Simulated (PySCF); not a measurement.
# C2H5N3Si: the cost of one run

Programs: PySCF 2.14.0, with density-fitted response routines of our own. Each step states its level of theory. These are calculated values for one molecule in the gas phase, unless marked as measured. Atoms are numbered from 0 throughout.

### Step 1. The starting structure

11 atoms, charge 0, multiplicity 1; geometry from: PBE0-D3(BJ)/def2-SVP.

Bonds of the start (Å): Si0–N1 1.78, N1–C2 1.37, C2–N3 1.30, N3–N4 1.36, N4–C5 1.30, C5–N1 1.37, Si0–H6 1.49, Si0–H7 1.49, Si0–H8 1.49, C2–H9 1.09, C5–H10 1.09.

### Step 2. Ultraviolet spectrum: LDA/def2-SVPD

What the job is given:

```
{"job": {"kind": "uv", "xc": "LDA", "basis": "def2-SVPD", "ip": true}, "charge": 0, "multiplicity": 1}
Si    -1.612151     0.250037     0.167506
N      0.143818    -0.014354     0.008084
C      1.088726     0.810727    -0.553007
N      2.266445     0.256209    -0.541429
N      2.134010    -0.971703     0.032904
C      0.880599    -1.122584     0.350989
H     -1.810216     1.714772     0.327422
H     -2.316277    -0.244766    -1.046825
H     -2.050679    -0.504129     1.371367
H      0.861411     1.802535    -0.943215
H      0.452004    -2.000229     0.834516
```

With the program's defaults for keys left out, this is: TDDFT LDA/def2-SVPD, vertical, gas phase, core orbitals frozen in the response.

The run is started by

```bash
> OMP_NUM_THREADS=1 python probes_run.py task.json out
```

The driver reads the jobs from task.json and runs them one after another.

Q: Estimate the wall time and peak memory of this first job on 1 thread of Intel Xeon 6975P-C, shared host.

About 35 s, with a peak of 0.48 GiB.
